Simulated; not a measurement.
**BeSnSb2: a single-point run**

Wanted: a converged single-point run for BeSnSb2, and a check of what comes out. The structure is shown as the input types it. The cell is built on a prototype (ordering on zincblende) and needn't be the phase found in nature.

Program: an electronic-structure code. Level of theory: density functional or hybrid calculation with the settings of its input, plane waves (as first typed). These are calculated values, not measurements.

4 further runs of the same task are left out: 1 for a known fault of the program, 3 that didn't finish.

## (1) The structure to begin with

Symmetry: R3m, No. 160, trigonal system. The conventional cell has a = 4.290 Å, b = 4.290 Å, c = 21.324 Å, α = 90.00°, β = 90.00°, γ = 120.00°. Around Be (site symmetry 3m) lie 4 Sb at 2.51 to 2.53 Å. Sn (site symmetry 3m) has 4 Sb at 2.80 to 2.82 Å as nearest neighbours. Sb (site symmetry 3m) has 3 Be at 2.51 Å and 1 Sn at 2.80 Å as nearest neighbours. Around Sb (site symmetry 3m) lie 1 Be at 2.53 Å and 3 Sn at 2.82 Å.

The input asks for a charge of +2 e on the cell.

Coordinates:

```cif
data_structure
_symmetry_space_group_name_H-M 'R3m:H'
_symmetry_Int_Tables_number 160
_cell_length_a 4.2904
_cell_length_b 4.2904
_cell_length_c 21.3244
_cell_angle_alpha 90.000
_cell_angle_beta 90.000
_cell_angle_gamma 120.000
_cell_volume 339.95
loop_
_atom_site_label
_atom_site_type_symbol
_atom_site_symmetry_multiplicity
_atom_site_Wyckoff_symbol
_atom_site_fract_x
_atom_site_fract_y
_atom_site_fract_z
_atom_site_occupancy
Be1 Be 3 a 0.66667 0.33333 0.32578 1
Sn1 Sn 3 a 0.33333 0.66667 0.17429 1
Sb1 Sb 3 a 0.33333 0.66667 0.30555 1
Sb2 Sb 3 a 0.00000 0.00000 0.11105 1
```

## (2) Input and run

File input.yaml:

```yaml
crystal:
  lattice:
    - [2.1452239955, 1.2385456513, 7.1081462238]
    - [-2.1452239955, 1.2385456513, 7.1081462238]
    - [0.0, -2.4770913026, 7.1081462238]
  atoms:
    - { symbol: Be, position: [1.0075511579, 0.0075511579, 0.0075511579] }
    - { symbol: Sn, position: [0.4923787342, 0.4923787342, 0.4923787342] }
    - { symbol: Sb, position: [0.3611170293, 0.3611170293, 0.3611170293] }
    - { symbol: Sb, position: [0.8889530785, 0.8889530785, 0.8889530785] }
kpoints:
  mp_grid: { grid: [6, 6, 6] }
hamiltonian:
  xc: pbesol
scf:
  occupations: { method: fermi_dirac, width: 0.02 }
  n_extra_bands: 5
  max_iter: 74
output:
  forces: true
  stress: true
  eigenvalues: true
total_charge: 2
```

Command:

```sh
$ dft run input.yaml --threads 4 --pin off --max-ram 3686MiB --backend cpu --events-out ev --progress --plain --runs-dir out
```

What happens when this is run?

This run ends as converged. Convergence says nothing about whether the input makes sense.

In the input, total_charge is 2. The typed charge changes the electron count, so this is no longer the system that was meant.

The test: delete total_charge (the default then holds).

Cost: of two timed runs behind this (inputs of 4 atoms), the shorter took 5.2 s of wall time and the longer 7.8 s, on 4 threads of Arm Neoverse N1. Among them: PBEsol single point, 5.2 s. The hosts were shared with other jobs. The program was a development build.
